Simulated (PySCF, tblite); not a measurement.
**C₂H₉BrOSi₂: geometry, infrared bands and NMR shifts**

Aim: predict the infrared bands and NMR shifts of C₂H₉BrOSi₂ (`CC[Si@@H](Br)O[SiH3]`).

Computed with tblite 0.8.0 and PySCF 2.14.0, with density-fitted response routines of our own, on a single molecule in the gas phase. Atoms are numbered from 0 throughout.

**1. Starting geometry**

15 atoms, charge 0, multiplicity 1; geometry from: force field or distance geometry start.

Bonds of the start (Å): C0–C1 1.52, C1–Si2 1.88, Si2–Br3 2.26, Si2–O4 1.71, O4–Si5 1.72, C0–H6 1.12, C0–H7 1.11, C0–H8 1.11, C1–H9 1.09, C1–H10 1.11, Si2–H11 1.46, Si5–H12 1.49, Si5–H13 1.47, Si5–H14 1.48.

**2. Geometry optimisation with GFN2-xTB**

The job: settings as JSON, then the geometry in Å.

```
{"job": {"kind": "relax", "xc": "GFN2-xTB", "basis": "xTB"}, "charge": 0, "multiplicity": 1}
C     -2.437200    -0.188800    -0.162400
C     -1.143900     0.600700    -0.201300
Si     0.256000    -0.588500    -0.616100
Br    -0.528400    -1.949500    -2.236000
O      1.538100     0.380400    -1.202900
Si     2.778700     0.441700    -0.018900
H     -3.290600     0.470600     0.130300
H     -2.662600    -0.602200    -1.168400
H     -2.304900    -1.023200     0.555500
H     -1.257100     1.356200    -0.984500
H     -0.986400     1.098400     0.778300
H      0.624200    -1.321700     0.587600
H      2.635000    -0.703300     0.916300
H      4.098500     0.335000    -0.660700
H      2.676300     1.702300     0.755700
```

Started as:

```
$ OMP_NUM_THREADS=1 python probes_run.py task.json out
```

This one command runs all jobs of the session in turn.

What it wrote:

```text
step      E/eV     max force
  0    -560.77072    2.910
  1    -560.97114    2.013
  2    -561.15324    1.248
  3    -561.20938    0.820
  4    -561.29188    0.613
  5    -561.32184    0.671
  6    -561.40176    0.664
  7    -561.42819    0.437
  8    -561.45355    0.427
  9    -561.47771    0.464
 10    -561.50567    0.478
 11    -561.53076    0.422
 12    -561.55264    0.335
 13    -561.57013    0.327
 14    -561.58711    0.301
 15    -561.60393    0.367
 16    -561.61466    0.277
 17    -561.62201    0.203
 18    -561.63017    0.283
 19    -561.64030    0.386
 20    -561.65031    0.359
 21    -561.65826    0.208
 22    -561.66417    0.207
 23    -561.66943    0.206
 24    -561.67514    0.215
 25    -561.67980    0.178
 26    -561.68246    0.143
 27    -561.68480    0.138
 28    -561.68719    0.160
 29    -561.68915    0.160
 30    -561.69127    0.107
 31    -561.69377    0.088
 32    -561.69505    0.113
 33    -561.69685    0.095
 34    -561.69818    0.087
 35    -561.69934    0.071
 36    -561.70008    0.054
 37    -561.70054    0.052
 38    -561.70092    0.050
 39    -561.70139    0.065
 40    -561.70196    0.081
 41    -561.70255    0.072
 42    -561.70309    0.060
 43    -561.70365    0.059
 44    -561.70429    0.065
 45    -561.70502    0.059
 46    -561.70571    0.056
 47    -561.70636    0.062
 48    -561.70695    0.082
 49    -561.70767    0.108
 50    -561.70850    0.092
 51    -561.70989    0.090
 52    -561.71077    0.093
 53    -561.71214    0.073
 54    -561.71290    0.074
 55    -561.71213    0.129
 56    -561.71378    0.056
 57    -561.71417    0.052
 58    -561.71553    0.055
 59    -561.71575    0.053
 60    -561.71624    0.054
 61    -561.71651    0.052
 62    -561.71694    0.060
 63    -561.71725    0.053
 64    -561.71752    0.064
 65    -561.71782    0.069
 66    -561.71829    0.066
 67    -561.71889    0.072
 68    -561.71945    0.058
 69    -561.71984    0.040
 70    -561.72012    0.045
 71    -561.72039    0.045
 72    -561.72069    0.042
 73    -561.72110    0.046
 74    -561.72138    0.044
 75    -561.72180    0.045
 76    -561.72215    0.036
 77    -561.72242    0.028
 78    -561.72260    0.028
 79    -561.72276    0.037
 80    -561.72295    0.040
 81    -561.72312    0.030
 82    -561.72325    0.027
 83    -561.72336    0.028
 84    -561.72349    0.022
 85    -561.72363    0.025
 86    -561.72377    0.034
 87    -561.72394    0.038
 88    -561.72420    0.043
 89    -561.72470    0.051
 90    -561.72553    0.066
 91    -561.72639    0.058
 92    -561.72713    0.072
 93    -561.72755    0.062
 94    -561.72790    0.056
 95    -561.72836    0.049
 96    -561.72916    0.044
 97    -561.72985    0.104
 98    -561.73007    0.076
 99    -561.73079    0.031
100    -561.73102    0.030
101    -561.73121    0.033
102    -561.73142    0.034
103    -561.73185    0.055
104    -561.73233    0.058
105    -561.73281    0.057
106    -561.73309    0.028
107    -561.73326    0.032
108    -561.73343    0.034
109    -561.73371    0.050
110    -561.73415    0.056
111    -561.73459    0.043
112    -561.73491    0.038
113    -561.73514    0.037
114    -561.73536    0.040
115    -561.73565    0.046
116    -561.73589    0.060
117    -561.73624    0.037
118    -561.73646    0.020
119    -561.73654    0.020
120    -561.73659    0.021
121    -561.73666    0.024
122    -561.73675    0.028
123    -561.73685    0.025
124    -561.73693    0.018
125    -561.73697    0.011
126    -561.73699    0.008
```

Step by step: (not every step is listed)

```tsv
step	energy from step 0 (eV)	largest force (eV/Å)
0	0.0000	2.9098
1	-0.2004	2.0134
2	-0.3825	1.2481
3	-0.4387	0.8205
4	-0.5212	0.6127
5	-0.5511	0.6710
6	-0.6310	0.6639
7	-0.6575	0.4375
8	-0.6828	0.4275
19	-0.8696	0.3865
30	-0.9206	0.1071
41	-0.9318	0.0716
52	-0.9401	0.0929
63	-0.9465	0.0533
74	-0.9507	0.0445
85	-0.9529	0.0252
96	-0.9584	0.0444
107	-0.9625	0.0322
118	-0.9657	0.0199
121	-0.9659	0.0239
122	-0.9660	0.0282
123	-0.9661	0.0249
124	-0.9662	0.0184
125	-0.9663	0.0108
126	-0.9663	0.0079
```

Distances of close pairs at the start and the end, largest changes first:

```tsv
bond	before (Å)	after (Å)	change (Å)
Si2–O4	1.711	1.607	-0.104
O4–Si5	1.716	1.631	-0.085
Si2–Br3	2.256	2.211	-0.045
C0–H6	1.117	1.088	-0.029
Si5–H12	1.485	1.459	-0.026
Si5–H14	1.483	1.459	-0.024
C0–H7	1.111	1.089	-0.022
C0–H8	1.109	1.089	-0.020
```

The final coordinates are the input of the step that follows.

**3. Harmonic vibrations with GFN2-xTB**

The job: settings as JSON, then the geometry in Å.

```
{"job": {"kind": "ir", "xc": "GFN2-xTB", "basis": "xTB"}, "charge": 0, "multiplicity": 1}
C     -2.642677    -0.117801    -0.366957
C     -1.296551     0.499872    -0.004544
Si     0.134097    -0.720721    -0.186202
Br     0.229174    -1.401206    -2.287977
O      1.526746     0.013825     0.136613
Si     3.075010     0.476535    -0.081408
H     -3.444278     0.608863    -0.249264
H     -2.646530    -0.460096    -1.400428
H     -2.860300    -0.970454     0.273863
H     -1.121987     1.376182    -0.635254
H     -1.330373     0.862344     1.024758
H      0.062606    -1.928734     0.618605
H      3.834161    -0.331589     0.867108
H      3.428300     0.200166    -1.469868
H      3.048190     1.900804     0.233389
```

What it wrote:

```text
mode    cm-1     km/mol
  1     -18.1      0.49
  2      21.4      0.37
  3      50.7      1.27
  4      59.1      3.43
  5     108.3      1.99
  6     179.4     16.73
  7     196.5     15.51
  8     251.7     11.46
  9     287.5      4.21
 10     411.4     18.03
 11     575.2     11.68
 12     608.5     47.83
 13     617.3     46.12
 14     645.8    132.38
 15     697.7    276.88
 16     735.9     67.32
 17     747.1     52.16
 18     758.9    347.97
 19     773.4    245.29
 20     815.3    427.52
 21     980.8     26.44
 22    1024.2     15.88
 23    1078.2     78.02
 24    1105.2    568.26
 25    1233.1      5.35
 26    1291.1      9.69
 27    1428.4      2.07
 28    1474.2      4.28
 29    1509.8      3.14
 30    1516.5      5.32
 31    2291.0    321.53
 32    2294.6    325.00
 33    2302.7     64.16
 34    2334.6    281.71
 35    2949.2     36.76
 36    2974.0     20.88
 37    3020.5     41.01
 38    3023.1     46.47
 39    3032.7     23.42
```

Which atoms move in the most intense modes:

```tsv
cm⁻¹	km/mol	atoms
698	276.9	H11 63 %, Si2 16 %
759	348.0	H14 44 %, H12 28 %
773	245.3	H13 58 %, H12 24 %
815	427.5	H14 29 %, H12 28 %, H13 26 %, Si5 14 %
1105	568.3	O4 74 %, Si2 12 %
2291	321.5	H12 54 %, H13 39 %
2295	325.0	H14 63 %, H12 21 %, H13 11 %
2335	281.7	H11 96 %
```

**4. Shielding tensors: PBE0/pcSseg-1**

The job, as its differences from that of step 3:

```diff
@@ -1,2 +1,2 @@
-{"job": {"kind": "ir", "xc": "GFN2-xTB", "basis": "xTB"}, "charge": 0, "multiplicity": 1}
+{"job": {"kind": "nmr", "xc": "PBE0", "basis": "pcSseg-1"}, "charge": 0, "multiplicity": 1}
 C     -2.642677    -0.117801    -0.366957
```

Level: GIAO PBE0/pcSseg-1 NMR shielding, non-relativistic, gas phase.

What it wrote:

```text
coarse grid: 57944 points
cycle   1  E = -3308.9612029885  dE = -7.196e-01  |g| = 1.043e+00  |ddm| = 3.537e+00
cycle   2  E = -3308.7797315194  dE =  1.815e-01  |g| = 1.308e+00  |ddm| = 1.562e+00
cycle   3  E = -3309.0746636443  dE = -2.949e-01  |g| = 2.741e-01  |ddm| = 1.224e+00
cycle   4  E = -3309.0870885065  dE = -1.242e-02  |g| = 6.045e-02  |ddm| = 2.262e-01
cycle   5  E = -3309.0878643008  dE = -7.758e-04  |g| = 1.890e-02  |ddm| = 6.369e-02
cycle   6  E = -3309.0879476172  dE = -8.332e-05  |g| = 2.529e-03  |ddm| = 1.652e-02
cycle   7  E = -3309.0879486593  dE = -1.042e-06  |g| = 1.072e-03  |ddm| = 3.296e-03
final grid: 118904 points
cycle   8  E = -3309.0879760596  dE =  8.890e-08  |g| = 1.268e-03  |ddm| = 2.578e-03
cycle   9  E = -3309.0879758411  dE =  2.184e-07  |g| = 1.566e-03  |ddm| = 2.966e-03
cycle  10  E = -3309.0879765032  dE = -6.620e-07  |g| = 9.759e-05  |ddm| = 1.656e-03
cycle  11  E = -3309.0879765047  dE = -1.543e-09  |g| = 1.326e-05  |ddm| = 8.050e-05
cycle  12  E = -3309.0879765047  dE = -2.638e-11  |g| = 5.304e-06  |ddm| = 1.498e-05
converged SCF energy = -3309.0879765047

GIAO shielding tensors (ppm)
atom      isotropic    diamagn.    paramagn.     s11        s22        s33       span
  0 C      179.288     245.535     -66.247    171.771    178.335    187.757     15.985
  1 C      169.764     255.932     -86.168    161.447    167.982    179.863     18.416
  2 Si     349.209     879.591    -530.382    313.963    342.229    391.435     77.472
  3 Br    2608.939    3127.129    -518.190   2379.393   2584.526   2862.897    483.504
  4 O      287.360     399.642    -112.282    215.325    296.247    350.508    135.183
  5 Si     391.469     880.027    -488.557    356.355    365.120    452.933     96.578
  6 H       30.450      27.577       2.873     25.220     27.578     38.551     13.331
  7 H       30.549      29.138       1.411     24.565     31.837     35.244     10.679
  8 H       30.923      28.918       2.005     26.557     28.550     37.661     11.104
  9 H       30.659      33.203      -2.544     26.779     29.422     35.776      8.998
 10 H       30.566      33.106      -2.540     25.305     29.482     36.911     11.606
 11 H       26.027      29.655      -3.629     22.574     23.566     31.939      9.365
 12 H       26.550      28.555      -2.005     22.779     24.650     32.220      9.441
 13 H       26.425      29.102      -2.677     22.189     26.418     30.669      8.481
 14 H       26.589      29.503      -2.914     22.608     25.048     32.110      9.503
```

Wall time 68 s (1 thread of Arm Neoverse N1, shared host); peak memory 0.9 GiB.

Shifts follow as δ = σ(reference) − σ, with reference shieldings (ppm) from runs at the same level and on the same kind of geometry: ¹H TMS 31.72, ¹³C TMS 186.9, ²⁹Si TMS 349.2, ¹⁷O H2O 336.1, ⁷⁹Br HBr 2622. The references are single molecules in the gas phase, so shifts against H2O, NH3, PH3, H3PO4 or CFCl3 are not on the usual liquid scales and can be off by tens of ppm. Atoms listed in one row are averaged.

```tsv
atoms	environment	σ (ppm)	δ (ppm)	δ scaled to CDCl3
C1	sp3 CH2 bonded to Si	169.8	17.2	14.8
C0	methyl carbon	179.3	7.6	5.5
H11	hydrogen on a silicon bonded to C, Br, O	26.03	5.69	–
H12, H13, H14	hydrogen on a silicon bonded to O	26.52	5.20	–
H10	hydrogen on an sp3 CH2 bonded to Si	30.57	1.15	1.19
H6, H7, H8	hydrogen on a methyl carbon	30.64	1.08	1.12
H9	hydrogen on an sp3 CH2 bonded to Si	30.66	1.06	1.10
Si2	silicon bonded to C, Br, O, H	349.2	-0.1	–
Si5	silicon bonded to O, 3 H	391.5	-42.3	–
Br3	bromine bonded to Si	2609	13	–
O4	oxygen bonded to 2 Si	287.4	48.7	–
```

The scaled column applies a straight-line fit of computed shieldings to shifts measured in CDCl3, with any fitted terms for Cl, Br or S neighbours (root-mean-square error 0.16 ppm for H, 1.9 ppm for C).

The run also stored atomic charges by several schemes (e):

```tsv
atoms	Mulliken	IAO	Hirshfeld	ESP fit
C0	-0.30	-0.41	-0.12	-0.26
C1	-0.58	-0.56	-0.16	0.04
Si2	1.06	1.10	0.41	0.26
Br3	-0.40	-0.29	-0.12	-0.17
O4	-0.72	-0.88	-0.30	-0.36
Si5	0.73	0.89	0.40	0.62
```

Mayer bond orders: C0–C1 1.04, C1–Si2 0.92, Si2–Br3 0.89, Si2–O4 0.99, O4–Si5 0.89.

The fields below are evaluated on a grid from the run's orbitals.

Frontier orbitals at PBE0/pcSseg-1, with the share of their density that lies nearest to each atom:

```tsv
orbital	energy (eV)	lies on
HOMO	-8.04	Br3 52 %; C1 14 %; H11 11 %
LUMO	0.17	Si5 19 %; H12, H13, H14 about 18 % each; O4 13 %
```

ELF in a plane through or near 5 of the atoms.

Ten even steps from '0' (0.00) to '9' (1.00):
```
0000000000000000000000000000
0000000000000000000000000000
0000000000000000000000000000
0000001100000000000000000000
0000069993000000000000000000
0000399996000000000000000000
0000499992000013430069710000
0000289991120026752499950000
0000121214672146347799960000
0000113836884278378279830000
0000142116773028546363100000
0000148633442113116984000000
0000026610016775103873000000
0000012200037776300331000000
0000000000467677620000000000
0000000000468888630000000000
0000000000257776410000000000
0000000000025554200000000000
0000000000000100000000000000
0000000000000000000000000000
```
The map spans 12.9 Å across and 9.6 Å up, centred on the molecule. Atoms in the plane (x, y in Å): C0 (2.6, 0.0), C1 (1.2, 0.7), Si5 (-3.1, 0.2), H6 (3.4, 0.8), H14 (-3.2, 1.7).

log10 of the density (e/Å³) in the same plane.

Values, 10 rows by 14 columns:
```
-4.0 -4.0 -4.0 -4.0 -4.0 -4.0 -4.0 -4.0 -4.0 -4.0 -4.0 -4.0 -4.0 -4.0
-4.0 -4.0 -3.8 -3.2 -3.2 -3.9 -4.0 -4.0 -4.0 -4.0 -4.0 -4.0 -4.0 -4.0
-4.0 -3.6 -2.6 -1.6 -1.7 -2.7 -3.4 -2.7 -2.3 -2.6 -3.2 -3.6 -4.0 -4.0
-4.0 -3.1 -1.8 -0.2 -0.4 -1.8 -2.2 -1.4 -0.6 -1.3 -1.3 -1.8 -3.1 -4.0
-4.0 -2.8 -1.4 -0.2 -0.2 -0.4 -0.9 -0.6  0.7 -0.1  0.2 -0.9 -2.5 -4.0
-4.0 -2.6 -1.4 -0.3 -0.3  0.0 -0.4 -0.4 -0.4 -0.1  0.0 -1.5 -2.8 -4.0
-4.0 -3.1 -2.0 -1.1 -1.3 -1.3 -0.4 -0.2 -1.1 -1.1 -0.9 -2.2 -3.5 -4.0
-4.0 -3.9 -3.1 -2.6 -2.6 -1.4 -0.3 -0.1 -1.0 -2.1 -2.6 -3.4 -4.0 -4.0
-4.0 -4.0 -4.0 -4.0 -3.5 -2.0 -1.0 -0.9 -1.6 -2.7 -4.0 -4.0 -4.0 -4.0
-4.0 -4.0 -4.0 -4.0 -4.0 -3.3 -2.4 -2.3 -2.9 -4.0 -4.0 -4.0 -4.0 -4.0
```
The map spans 12.9 Å across and 9.6 Å up, centred on the molecule. Atoms in the plane (x, y in Å): C0 (2.6, 0.0), C1 (1.2, 0.7), Si5 (-3.1, 0.2), H6 (3.4, 0.8), H14 (-3.2, 1.7).

On the surface of density 0.002 e/bohr³ the electrostatic potential runs from -0.59 V near Br3 to 1.42 V near Si5.

**5. Results**

```
                                                              quantity                             value
                             strongest single infrared mode (GFN2-xTB)             1105 cm⁻¹, 568 km/mol
                                          zero-point energy (GFN2-xTB)                     64.9 kcal/mol
                                ¹³C shifts against TMS (PBE0/pcSseg-1)                     17.2, 7.6 ppm
¹H shifts against TMS (PBE0/pcSseg-1, means over atoms taken as alike)  5.69, 5.20, 1.15, 1.08, 1.06 ppm
                               ²⁹Si shifts against TMS (PBE0/pcSseg-1)                   -0.1, -42.3 ppm
                               ⁷⁹Br shifts against HBr (PBE0/pcSseg-1)                            13 ppm
                                ¹⁷O shifts against H2O (PBE0/pcSseg-1)                          48.7 ppm
                                 surface potential, least and greatest                -0.59 V and 1.42 V
```

**Reading.** Over 126 steps the energy fell by 0.966 eV; of the close pairs, Si2–O4 changed most, 1.711 to 1.607 Å. The lowest mode is slightly imaginary (18i cm⁻¹), a soft motion within the noise of the Hessian, so the minimum is not strictly shown. The strongest single mode, at 1105 cm⁻¹, moves mainly O4. GFN2-xTB is a fitted tight-binding method: band positions and strengths are rough. Its intensities can rank the bands wrongly. At PBE0/pcSseg-1: The widest tensor belongs to Br3: span 484 ppm, with a paramagnetic part of -518 ppm. Spin-orbit coupling is left out, which matters for shieldings and couplings at and beside the heavy atoms.
